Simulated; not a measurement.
# Ga3Sb2N: the cell at several levels of theory, part 2 of 2

The system is an ordered 6-atom cell of Ga3Sb2N on the zincblende lattice (I-4m2), a generated structure that needn't be the ground state.

Plane waves. The steps go on from the part before.

## Step 3: Relaxation with r2SCAN

The cell of step 2 is the starting point.

input.yaml reads:

```yaml
crystal:
  lattice:
    - [-1.9752949595, 1.9752949595, 8.7663762078]
    - [1.9752949595, -1.9752949595, 8.7663762078]
    - [1.9752949595, 1.9752949595, -8.7663762078]
  atoms:
    - { symbol: "N", position: [0.0, 0.0, 0.0] }
    - { symbol: Ga, position: [0.5503525271, 0.0503525271, 0.5] }
    - { symbol: Sb, position: [0.6532403502, 0.6532403502, 0.0] }
    - { symbol: Ga, position: [0.25, 0.75, 0.5] }
    - { symbol: Sb, position: [0.3467596498, 0.3467596498, 0.0] }
    - { symbol: Ga, position: [0.9496474729, 0.4496474729, 0.5] }
kpoints:
  mp_grid: { grid: [8, 8, 8] }
hamiltonian:
  xc: r2scan
scf:
  occupations: { method: fermi_dirac, width: 0.02 }
relax:
  f_tol: 0.005
  cell: {}
output:
  write_density: true
  write_potential: true
  elf: true
  volumetric_format: npy
```

On the command line:

```bash
$ dft run input.yaml --threads 4 --pin off --max-ram 6451MiB --backend cpu --events-out ev --progress --plain --runs-dir out
```

Log:

```text
Warning: RAYON_NUM_THREADS=4 ignored (pool sized by the plan → 4); use --threads N
basis.fft_grid_basis auto: the FFT boxes are laid along the combinations [[1, -1, 0], [0, 1, 0], [1, 0, 1]] of the cell's own vectors, 5.587, 9.201 and 3.951 Å long. The dense box has 45×72×30 points. Along the cell's own vectors, as sized, it would have 72×72×72, 3.84 times as many. Of the 8 symmetry operations that the crystal satisfies within crystal.symmetry.tolerance (time reversal apart; of a slab, those that keep its plane) the dense box along the cell's own vectors carries 8, and the one as laid loses 7 of those. basis.fft_grid_basis: typed keeps the cell's own vectors: state it where this run's energies or levels are differenced outside the engine with another run's, or held beside a run that keeps those vectors. Those combinations have planes normal to reciprocal vector 3, as the cell's own vectors have. Each planar average written beside output.write_density, output.write_potential has a row for each plane of the box: 30. The volumetric files lie along those combinations, not along the cell's own vectors: a cube or XSF file states them, and fields.json those of NumPy files.
Engine: dft, x86_64-unknown-linux-gnu
Pseudopotentials: kind: paw
Pseudopotential: N, paw, valence charge 5, recommended cutoff 500 eV (meta_gga), N.paw
Pseudopotential: Ga, paw, valence charge 13, recommended cutoff 500 eV (meta_gga), Ga.paw
Pseudopotential: Sb, paw, valence charge 15, recommended cutoff 500 eV (meta_gga), Sb.paw
Functional definition: r2SCAN
  parameter k0 = 0.174
  parameter k1 = 0.065
  parameter a1 = 4.9479
  exchange = r2scan_x(k0 = k0, k1 = k1, a1 = a1)
  correlation = r2scan_c
Crystal: 6 atoms, lattice volume = 136.818 Å³
Basis set: ecut = 500 eV, 3487 PW (Γ), FFT grids on a1−a2, a2, a1+a3, exchange–correlation on 180×288×120 points (64 copies of the dense FFT grid, shifted against one another)
Bands: 45, of which v1, the nominal top of the filled ones, is band 37 counted from 1 (36 counted from 0)
Symmetry: 8 space group operations
Space group: I-4m2 (ITA 119), of the structure as read, at distance tolerance 5.2e-5 Å
k-points: 59 of 512 (time reversal used)
Non-local potential: N, projectors of the file, l = 0: 2, l = 1: 2, l = 2: 1
Non-local potential: Ga, projectors of the file, l = 0: 2, l = 1: 2, l = 2: 3, l = 3: 1
Non-local potential: Sb, projectors of the file, l = 0: 2, l = 1: 2, l = 2: 2, l = 3: 2
PAW form: soft (Blöchl's): semilocal exchange-correlation on the pseudo side does not see the compensation charge
PAW frozen core: N, regenerated for the run's functional (the file was generated under x = pbe(κ = 0.804, μ = 0.2195149727645171), c = pbe(β = 0.06672455060314922))
PAW frozen core: Ga, regenerated for the run's functional (the file was generated under x = pbe(κ = 0.804, μ = 0.2195149727645171), c = pbe(β = 0.06672455060314922))
PAW frozen core: Sb, regenerated for the run's functional (the file was generated under x = pbe(κ = 0.804, μ = 0.2195149727645171), c = pbe(β = 0.06672455060314922))
PAW one-centre angular grid: N, 302 points (default); XC on 160 Gauss nodes
PAW one-centre angular grid: Ga, 590 points (default); XC on 160 Gauss nodes
PAW one-centre angular grid: Sb, 590 points (default); XC on 160 Gauss nodes
Initial density: superposition of atomic densities (neutral atoms: chi_scale 0, normalization atom), corrected by the library's trained network
Initial wavefunctions: pseudopotential atomic-orbital guess
Functional: x = r2scan, c = r2scan; τ floored in thin density (d = 2e-4 eV/Å³)
SCF iter   1: F=—  HF=-24753.220009 eV  |F-HF|=—  |Δ(HF+E_count)|=         —  Δρ=8.65e-3  dr2=5.35e-2  dr2_τ=3.05e-2  ethr=1.77e-3  ⟨swp⟩=6.8  Hψ=11396  notcnv=0  defer=2
preconditioner: auto → LDOS  [metal: Δε(μ)=0.024 eV  Ē_g=14.843 eV  σ=0.020 eV  W_gap=0.28  n_scr=42 (ndim 8)  ℏωp=23.3 eV  f_vac=0.034  D(μ)=2.82/eV (n_scr^D=20)  β→1.0]
SCF iter   2: F=—  HF=-24753.289843 eV  |F-HF|=—  |Δ(HF+E_count)|=   6.98e-2  Δρ=6.15e-3  dr2=4.04e-2  dr2_τ=9.69e-4  ethr=7.23e-5  ⟨swp⟩=3.0  Hψ=5340  notcnv=0  defer=152
SCF iter   3: F=—  HF=-24753.251158 eV  |F-HF|=—  |Δ(HF+E_count)|=   3.87e-2  Δρ=1.43e-3  dr2=1.74e-3  dr2_τ=1.33e-5  ethr=5.46e-5  ⟨swp⟩=2.9  Hψ=4558  notcnv=0  defer=152
SCF iter   4: F=—  HF=-24753.250281 eV  |F-HF|=—  |Δ(HF+E_count)|=   8.78e-4  Δρ=4.24e-4  dr2=3.99e-4  dr2_τ=2.84e-5  ethr=2.35e-6  ⟨swp⟩=2.0  Hψ=5006  notcnv=0  defer=152
SCF iter   5: F=—  HF=-24753.250190 eV  |F-HF|=—  |Δ(HF+E_count)|=   9.12e-5  Δρ=1.15e-4  dr2=4.93e-5  dr2_τ=3.53e-7  ethr=5.39e-7  ⟨swp⟩=2.0  Hψ=4681  notcnv=0  defer=152
SCF iter   6: F=—  HF=-24753.250201 eV  |F-HF|=—  |Δ(HF+E_count)|=   1.17e-5  Δρ=7.57e-5  dr2=4.91e-6  dr2_τ=2.03e-7  ethr=6.66e-8  ⟨swp⟩=2.0  Hψ=4095  notcnv=0  defer=152
SCF iter   7: F=—  HF=-24753.250197 eV  |F-HF|=—  |Δ(HF+E_count)|=   4.10e-6  Δρ=1.26e-5  dr2=2.58e-7  dr2_τ=9.91e-9  ethr=6.64e-9  ⟨swp⟩=2.0  Hψ=4095  notcnv=0  defer=152
SCF iter   8: F=-24753.250197 eV  HF=-24753.250197 eV  |F-HF|=1.37e-8  |Δ(HF+E_count)|=   3.75e-8  Δρ=4.12e-6  dr2=2.18e-8  dr2_τ=1.05e-9  ethr=1.35e-10  ⟨swp⟩=8.8  Hψ=17270  notcnv=0
SCF 1 converged in 8 iterations: F = -24753.250197 eV  dr2 = 2.18e-8
relax step   1: F+E_penalty+E_count = -24753.25019734 eV  Δ(F+E_penalty+E_count) = +0.000e0 eV  max|allowed force component| = 2.290e-1 eV/Å  Δτ_max = 0.0000 Å  P = -2.575 GPa  Ω = 136.818 Å³  (8 SCF iters, dr2 threshold 1.00e-7 eV, accepted)
Crystal: 6 atoms, lattice volume = 129.770 Å³
Basis set: ecut = 500 eV, 3287 PW (Γ), FFT grids on a1−a2, a2, a1+a3, exchange–correlation on 180×288×120 points (64 copies of the dense FFT grid, shifted against one another)
Initial density: handed on by an earlier stage of this run
Initial wavefunctions: those handed on with the density
iter 1 solved again at ethr=6.91e-5 eV; its pass at ethr=3.10e-3 eV (dr2=5.12e-2 eV) is discarded
SCF iter   1: F=—  HF=-24753.215260 eV  |F-HF|=—  |Δ(HF+E_count)|=         —  Δρ=5.06e-3  dr2=5.08e-2  dr2_τ=5.30e-2  ethr=6.91e-5  ⟨swp⟩=2.8  Hψ=13163  notcnv=0
preconditioner: auto → LDOS  [metal: Δε(μ)=0.038 eV  Ē_g=14.976 eV  σ=0.020 eV  W_gap=0.37  n_scr=42 (ndim 8)  ℏωp=24.0 eV  f_vac=0.022  D(μ)=1.80/eV (n_scr^D=4)  β→1.0]
SCF iter   2: F=—  HF=-24753.314177 eV  |F-HF|=—  |Δ(HF+E_count)|=   9.89e-2  Δρ=2.43e-3  dr2=9.45e-3  dr2_τ=4.54e-4  ethr=6.86e-5  ⟨swp⟩=3.6  Hψ=5236  notcnv=0
SCF iter   3: F=—  HF=-24753.312511 eV  |F-HF|=—  |Δ(HF+E_count)|=   1.67e-3  Δρ=7.75e-4  dr2=1.09e-3  dr2_τ=3.72e-5  ethr=1.28e-5  ⟨swp⟩=2.9  Hψ=4855  notcnv=0
SCF iter   4: F=—  HF=-24753.312674 eV  |F-HF|=—  |Δ(HF+E_count)|=   1.62e-4  Δρ=5.15e-4  dr2=3.14e-4  dr2_τ=2.16e-5  ethr=1.48e-6  ⟨swp⟩=2.0  Hψ=4718  notcnv=0  defer=4
SCF iter   5: F=—  HF=-24753.312479 eV  |F-HF|=—  |Δ(HF+E_count)|=   1.95e-4  Δρ=1.04e-4  dr2=7.88e-6  dr2_τ=2.86e-7  ethr=4.24e-7  ⟨swp⟩=2.0  Hψ=4270  notcnv=0  defer=4
SCF iter   6: F=—  HF=-24753.312485 eV  |F-HF|=—  |Δ(HF+E_count)|=   6.23e-6  Δρ=2.69e-5  dr2=6.67e-7  dr2_τ=1.60e-8  ethr=1.06e-8  ⟨swp⟩=2.0  Hψ=4158  notcnv=0  defer=4
SCF iter   7: F=-24753.312486 eV  HF=-24753.312486 eV  |F-HF|=3.47e-8  |Δ(HF+E_count)|=   7.09e-7  Δρ=6.03e-6  dr2=5.52e-8  dr2_τ=2.69e-9  ethr=8.11e-10  ⟨swp⟩=9.7  Hψ=19560  notcnv=0
SCF 2 converged in 7 iterations: F = -24753.312486 eV  dr2 = 5.52e-8
relax step   2: F+E_penalty+E_count = -24753.31248584 eV  Δ(F+E_penalty+E_count) = -6.229e-2 eV  max|allowed force component| = 6.747e-2 eV/Å  Δτ_max = 0.0393 Å  P = +1.177 GPa  Ω = 129.770 Å³  energy of the carried Pulay correction = +1.788e-3 eV  (7 SCF iters, dr2 threshold 6.00e-7 eV, accepted)
Crystal: 6 atoms, lattice volume = 131.105 Å³
Basis set: ecut = 500 eV, 3311 PW (Γ), FFT grids on a1−a2, a2, a1+a3, exchange–correlation on 180×288×120 points (64 copies of the dense FFT grid, shifted against one another)
iter 1 solved again at ethr=9.72e-6 eV; its pass at ethr=3.10e-3 eV (dr2=7.19e-3 eV) is discarded
SCF iter   1: F=—  HF=-24753.309139 eV  |F-HF|=—  |Δ(HF+E_count)|=         —  Δρ=2.13e-3  dr2=7.22e-3  dr2_τ=8.73e-3  ethr=9.72e-6  ⟨swp⟩=3.0  Hψ=15043  notcnv=0
preconditioner: auto → LDOS  [metal: Δε(μ)=0.015 eV  Ē_g=14.920 eV  σ=0.020 eV  W_gap=0.19  n_scr=42 (ndim 8)  ℏωp=23.8 eV  f_vac=0.036  D(μ)=2.25/eV (n_scr^D=12)  β→1.0]
SCF iter   2: F=—  HF=-24753.325930 eV  |F-HF|=—  |Δ(HF+E_count)|=   1.68e-2  Δρ=9.89e-4  dr2=1.87e-3  dr2_τ=3.99e-5  ethr=9.72e-6  ⟨swp⟩=3.5  Hψ=5220  notcnv=0
SCF iter   3: F=—  HF=-24753.325570 eV  |F-HF|=—  |Δ(HF+E_count)|=   3.60e-4  Δρ=2.69e-4  dr2=1.00e-4  dr2_τ=2.53e-6  ethr=2.52e-6  ⟨swp⟩=2.0  Hψ=5311  notcnv=0
SCF iter   4: F=—  HF=-24753.325621 eV  |F-HF|=—  |Δ(HF+E_count)|=   5.11e-5  Δρ=1.60e-4  dr2=3.08e-5  dr2_τ=1.20e-6  ethr=1.36e-7  ⟨swp⟩=2.0  Hψ=4841  notcnv=0
SCF iter   5: F=—  HF=-24753.325605 eV  |F-HF|=—  |Δ(HF+E_count)|=   1.66e-5  Δρ=3.32e-5  dr2=1.56e-6  dr2_τ=2.29e-8  ethr=4.16e-8  ⟨swp⟩=2.0  Hψ=4839  notcnv=0
SCF iter   6: F=-24753.325604 eV  HF=-24753.325604 eV  |F-HF|=2.67e-7  |Δ(HF+E_count)|=   2.12e-7  Δρ=1.30e-5  dr2=3.17e-7  dr2_τ=1.67e-8  ethr=8.11e-10  ⟨swp⟩=10.6  Hψ=24040  notcnv=0
SCF 3 converged in 6 iterations: F = -24753.325604 eV  dr2 = 3.17e-7
relax step   3: F+E_penalty+E_count = -24753.32560414 eV  Δ(F+E_penalty+E_count) = -1.312e-2 eV  max|allowed force component| = 7.720e-2 eV/Å  Δτ_max = 0.0180 Å  P = +0.272 GPa  Ω = 131.105 Å³  energy of the carried Pulay correction = +1.442e-3 eV  (6 SCF iters, dr2 threshold 6.00e-7 eV, accepted)
[... 10 lines left out ...]
relax step   4: F+E_penalty+E_count = -24753.32737848 eV  Δ(F+E_penalty+E_count) = -1.774e-3 eV  max|allowed force component| = 1.867e-2 eV/Å  Δτ_max = 0.0065 Å  P = +0.103 GPa  Ω = 131.449 Å³  energy of the carried Pulay correction = +1.354e-3 eV  (5 SCF iters, dr2 threshold 4.06e-7 eV, accepted)
[... 11 lines left out ...]
relax step   5: F+E_penalty+E_count = -24753.32747509 eV  Δ(F+E_penalty+E_count) = -9.661e-5 eV  max|allowed force component| = 4.090e-3 eV/Å  Δτ_max = 0.0031 Å  P = -0.029 GPa  Ω = 131.720 Å³  energy of the carried Pulay correction = +1.284e-3 eV  (6 SCF iters, dr2 threshold 6.43e-8 eV, accepted)
Initial wavefunctions: pseudopotential atomic-orbital guess (no wavefunctions were taken with the density)
iter 1 solved again at ethr=4.90e-7 eV; its pass at ethr=3.10e-3 eV (dr2=3.63e-4 eV) is discarded
SCF iter   1: F=—  HF=-24753.326417 eV  |F-HF|=—  |Δ(HF+E_count)|=         —  Δρ=6.01e-5  dr2=9.75e-7  dr2_τ=1.70e-6  ethr=4.90e-7  ⟨swp⟩=3.0  Hψ=17192  notcnv=0
preconditioner: auto → LDOS  [metal: Δε(μ)=0.014 eV  Ē_g=14.906 eV  σ=0.020 eV  W_gap=0.17  n_scr=42 (ndim 8)  ℏωp=23.8 eV  f_vac=0.035  D(μ)=1.59/eV (n_scr^D=2)  β→1.0]
SCF iter   2: F=—  HF=-24753.326432 eV  |F-HF|=—  |Δ(HF+E_count)|=   1.47e-5  Δρ=1.64e-5  dr2=1.71e-7  dr2_τ=5.16e-9  ethr=1.32e-9  ⟨swp⟩=2.8  Hψ=5047  notcnv=0
SCF iter   3: F=—  HF=-24753.326432 eV  |F-HF|=—  |Δ(HF+E_count)|=   1.22e-7  Δρ=1.35e-5  dr2=1.64e-7  dr2_τ=2.43e-9  ethr=2.31e-10  ⟨swp⟩=2.0  Hψ=4255  notcnv=0
SCF iter   4: F=—  HF=-24753.326432 eV  |F-HF|=—  |Δ(HF+E_count)|=   1.56e-7  Δρ=5.03e-6  dr2=2.12e-8  dr2_τ=1.00e-10  ethr=2.21e-10  ⟨swp⟩=2.0  Hψ=3906  notcnv=0
SCF iter   5: F=—  HF=-24753.326432 eV  |F-HF|=—  |Δ(HF+E_count)|=   2.45e-8  Δρ=1.06e-6  dr2=9.44e-10  dr2_τ=4.56e-11  ethr=2.86e-11  ⟨swp⟩=2.0  Hψ=4235  notcnv=0
SCF iter   6: F=-24753.326432 eV  HF=-24753.326432 eV  |F-HF|=2.91e-11  |Δ(HF+E_count)|=  9.09e-10  Δρ=1.57e-7  dr2=1.71e-11  dr2_τ=8.77e-13  ethr=1.00e-12  ⟨swp⟩=5.0  Hψ=14214  notcnv=0
SCF 6 converged in 6 iterations: F = -24753.326432 eV  dr2 = 1.71e-11
relax step   6: F+E_penalty+E_count = -24753.32643162 eV  Δ(F+E_penalty+E_count) = +1.043e-3 eV  max|allowed force component| = 4.044e-3 eV/Å  Δτ_max = 0.0000 Å  P = -0.035 GPa  Ω = 131.720 Å³  stress off target by 4.91e-2 GPa  SCF on the basis re-selected at this cell (its energy is not comparable with the rows above)  (6 SCF iters)
basis re-selected at this cell: Δ(F+E_penalty+E_count) = +1.043e-3 eV, ΔP = -0.006 GPa vs the last step (what re-selecting the basis moved, of the pressure what is left beyond the Pulay correction that the steps carried, after the strain that the cell walked since its last selection, with what the two solves' SCF thresholds leave and, on support functions, any second-order correction that the steps lacked; it is no measure of the basis error at this ecutwfc). This SCF's stress stands 4.91e-2 GPa from its target on what of the cell is left free (relax.cell.stress_tol is 5.00e-2 GPa) and its largest allowed force component is 4.04e-3 eV/Å (relax.f_tol is 5.00e-3 eV/Å): within both
SCF converged after 6 iterations
Free energy (F): -24753.326432 eV
Harris-Foulkes:  -24753.326432 eV  (|F-HF|=2.91e-11)
Internal energy: -24753.324349 eV  (E = F + TS)
E sigma→0 (E₀):  -24753.325390 eV
Entropy (-TS):   -0.002083 eV (-0.347 meV/atom)
Fermi energy:    8.676756 eV
--- Per-component energies (eV) ---
  E_band       = -556.185921
  E_kinetic    = 885.187289
  E_local      = -9593.597090  (includes V_loc(G=0)·N_el)
  E_nonlocal   = 2056.073205
  E_hartree    = 4424.880282
  E_xc         = -499.124852
  E_vxc        = -465.437941  (∫ρ·V_xc dr)
  E_paw        = -15348.499584  (= ΣΔE_a)
  E_vpaw       = -2316.185482  (= ΣTr[D̂ρ^β])
  E_aug_tail   = -0.000103  (compensation charges beyond the density's cutoff)
  E_vtau       = 28.013881  (kinetic-family band-sum trace: ∫τ·v_τ [+ j·A + Jᵃ·Aᵃ] dr)
  E_ewald      = -6677.266795
  E_core_change = -0.976700  (= ΣΔE_core)
  E_smearing   = -0.002083  (= −TS)
  E_closure    = 0.000000  (closes the sum)
  Σ components = -24753.326432   (vs F -24753.326432, Δ=0.00e0)
--- Forces (eV/Å), atoms counted from 1 ---
  atom   1  N     -0.00000000     0.00000000    -0.00000000
  atom   2  Ga     0.00000000     0.00000000     0.00404388
  atom   3  Sb     0.00000000     0.00000000    -0.00167346
  atom   4  Ga    -0.00000000     0.00000000     0.00000000
  atom   5  Sb    -0.00000000     0.00000000     0.00167346
  atom   6  Ga     0.00000000     0.00000000    -0.00404388
  max |Σ_I F_I| component: 6.42e-17 eV/Å
--- Stress (GPa, compression-positive) ---
       -0.027432       0.000000       0.000000
        0.000000      -0.027432       0.000000
       -0.000000       0.000000      -0.049054
  P = ⅓ Tr σ = -0.0346 GPa (-0.346 kbar)
--- Band table (eV; the first three rows and the last of 59) ---
  k-point 0: bands = ["-20.8472", "-20.8472", "-20.8333", "-20.8317", "-20.8212", "-20.8212", "-20.8054", "-20.8048", "-20.7856", "-20.7841", "-7.7573", "-7.0979", "-7.0979", "-7.0692", "-7.0357", "-6.9942", "-6.9798", "-6.9798", "-6.9694", "-6.9498", "-6.8984", "-6.8960", "-6.8960", "-6.8545", "-6.8531", "-6.0797", "-3.1375", "-2.1496", "1.9577", "3.9474", "4.6830", "4.6830", "7.1071", "7.1071", "7.7431", "7.9374", "8.8506", "8.8506", "9.9432", "11.1783", "11.7257", "12.0543", "12.9179", "12.9179", "13.4066"]
  k-point 1: bands = ["-20.8484", "-20.8473", "-20.8304", "-20.8291", "-20.8222", "-20.8214", "-20.8034", "-20.8028", "-20.7865", "-20.7852", "-7.7194", "-7.1077", "-7.1061", "-7.0602", "-7.0424", "-7.0015", "-6.9938", "-6.9653", "-6.9505", "-6.9433", "-6.9052", "-6.9032", "-6.8938", "-6.8558", "-6.8527", "-5.9828", "-2.9335", "-1.9377", "1.7152", "3.4049", "4.6469", "4.8479", "6.2788", "6.7016", "6.9680", "7.5874", "8.1212", "9.1558", "10.6750", "11.7207", "12.5459", "12.8469", "13.0284", "13.2156", "14.0435"]
  k-point 2: bands = ["-20.8510", "-20.8473", "-20.8246", "-20.8237", "-20.8237", "-20.8214", "-20.7983", "-20.7979", "-20.7887", "-20.7880", "-7.6337", "-7.1307", "-7.1162", "-7.0496", "-7.0485", "-6.9966", "-6.9913", "-6.9510", "-6.9437", "-6.9329", "-6.9177", "-6.9107", "-6.8928", "-6.8629", "-6.8490", "-5.7585", "-2.3396", "-1.3806", "1.4493", "2.4636", "4.1482", "4.3570", "5.1433", "6.2556", "6.2833", "6.7556", "7.2863", "10.3107", "10.6883", "11.0605", "11.3225", "12.8067", "13.6746", "14.8251", "15.3400"]
  k-point 58: bands = ["-20.8472", "-20.8472", "-20.8332", "-20.8318", "-20.8212", "-20.8212", "-20.8052", "-20.8050", "-20.7856", "-20.7841", "-7.7571", "-7.0977", "-7.0977", "-7.0694", "-7.0356", "-6.9860", "-6.9807", "-6.9807", "-6.9694", "-6.9615", "-6.8984", "-6.8952", "-6.8952", "-6.8531", "-6.8529", "-6.0594", "-3.3820", "-1.7738", "1.6176", "4.3159", "4.6495", "4.6495", "6.4931", "7.3876", "7.3876", "8.4810", "8.4810", "9.5342", "9.8024", "11.1644", "11.5056", "12.1410", "13.0292", "13.0292", "13.4943"]
--- Relaxed structure (5 steps of the walk, 5 accepted, 1 SCFs on fresh bases) ---
  F+E_penalty+E_count = -24753.32643162 eV   max|allowed force component| = 4.044e-3 eV/Å   (the final SCF, on the basis selected at the relaxed cell)
  cell:  # Å, volume = 131.7201 Å³
    - [-1.982367335678877, 1.982367335678877, 8.379608186468225]
    - [1.982367335678877, -1.982367335678877, 8.379608186468225]
    - [1.982367335678877, 1.982367335678877, -8.379608186468225]
  atoms:
    - { symbol: N, position: [5.359351803683035e-20, 5.359351803684258e-20, 9.849980904747733e-33] }
    - { symbol: Ga, position: [0.5521183716744531, 0.052118371674452976, 0.5000000000000001] }
    - { symbol: Sb, position: [0.6524764823012718, 0.6524764823012718, 4.487613550837369e-18] }
    - { symbol: Ga, position: [0.25000000000000006, 0.75, 0.5] }
    - { symbol: Sb, position: [0.3475235176987282, 0.3475235176987282, 2.245994195824286e-18] }
    - { symbol: Ga, position: [0.9478816283255469, 0.44788162832554695, 0.5] }
```

It took 3.6 min on 4 threads of Intel Xeon at 2.50GHz (Skylake/Cascade Lake), shared host; peak memory 1 GiB.

The path of the relaxation:

```csv
step,energy change (meV/atom),largest force (eV/Å),pressure (GPa),volume (Å³/atom)
1,0.0,0.2290,-2.58,22.803
2,-10.4,0.0675,1.18,21.628
3,-12.6,0.0772,0.27,21.851
4,-12.9,0.0187,0.10,21.908
5,-12.9,0.0041,-0.03,21.953
6,-12.7,0.0040,-0.03,21.953
```

Step 6 solves the same cell on a plane-wave basis chosen anew, so the energy can jump there without a move.

The table lists every geometry solved, with passes on a fresh basis, whose energies don't compare exactly with the rows above.

|  | before | after | change |
| --- | --- | --- | --- |
| a (Å) | 3.951 | 3.965 | +0.36 % |
| c (Å) | 17.533 | 16.759 | -4.41 % |
| volume (Å³/atom) | 22.803 | 21.953 | -3.73 % |
| shortest distance (Å) | 2.164 | 2.166 | +0.12 % |
| space group | I-4m2 | I-4m2 | same |

Axes a, b and c in the maps are those of this run's conventional cell (a, b, c = 3.965, 3.965, 16.759 Å).

Density in a lattice plane of the grid's cell (edges 3.96 and 16.76 Å, at 0.000 of the third edge), which holds N and Ga and Sb.

Values in e/Å³, 12 rows by 6 columns:
```
 0.09  0.11  0.56  3.93  0.56  0.11
 0.02  0.03  0.05  0.08  0.05  0.03
 0.11  0.08  0.03  0.03  0.04  0.08
16.40  1.99  0.22  0.08  0.22  1.99
 0.37  0.37  0.67  3.91  0.67  0.37
 0.04  0.06  0.19  0.42  0.19  0.06
 0.37  0.22  0.06  0.03  0.06  0.22
16.40  2.00  0.31  0.16  0.31  2.00
 0.12  0.19  1.52 46.82  1.53  0.19
 0.02  0.03  0.10  0.16  0.10  0.03
 0.09  0.05  0.03  0.03  0.03  0.05
 3.39  1.30  0.30  0.43  0.30  1.30
```
Columns run along the first of these edges and rows up along the second, over one cell in 6 and 12 even steps from the bottom left corner. Atoms in the plane (fractional): N at (0.00, 0.00), Ga at (0.50, 0.55), Sb at (0.00, 0.65), Ga at (0.50, 0.25), Sb at (0.00, 0.35), Ga at (0.50, 0.95).

ELF in the same plane.

Values, 12 rows by 6 columns:
```
0.30 0.18 0.24 0.10 0.24 0.18
0.01 0.03 0.08 0.13 0.08 0.03
0.33 0.22 0.05 0.02 0.05 0.22
0.00 0.22 0.51 0.13 0.51 0.22
0.45 0.68 0.31 0.10 0.31 0.67
0.05 0.10 0.19 0.21 0.19 0.10
0.45 0.48 0.18 0.02 0.18 0.48
0.00 0.21 0.61 0.32 0.61 0.21
0.33 0.44 0.19 0.28 0.19 0.44
0.01 0.06 0.23 0.32 0.23 0.06
0.30 0.10 0.02 0.02 0.02 0.10
0.02 0.78 0.27 0.21 0.27 0.78
```
Columns run along the first of these edges and rows up along the second, over one cell in 6 and 12 even steps from the bottom left corner. Atoms in the plane (fractional): N at (0.00, 0.00), Ga at (0.50, 0.55), Sb at (0.00, 0.65), Ga at (0.50, 0.25), Sb at (0.00, 0.35), Ga at (0.50, 0.95).

Both are smooth fields of the valence electrons: close to the nuclei they are not physical.

Outside the cores ELF peaks at 0.86 beside N, off the lines to its neighbours, 0.6 Å from N; 0.71 on the Sb–Ga line, 1.3 Å from Sb; 0.68 on the Ga–Sb line, 1.3 Å from Ga.

## Step 4: The cells side by side

What follows sums up all 2 parts.

| level | a (Å) | c (Å) | volume (Å³/atom) | space group | SCF geometries |
| --- | --- | --- | --- | --- | --- |
| PBE | 3.951 | 17.533 | 22.803 | I-4m2 | 13 |
| r2SCAN | 3.965 | 16.759 | 21.953 | I-4m2 | 6 |

From the start to the first minimum the volume moved by +16.8 %. r2SCAN gives the smallest cell and PBE the largest; they differ by 3.9 % in volume, a mean of 1.3 % in length.
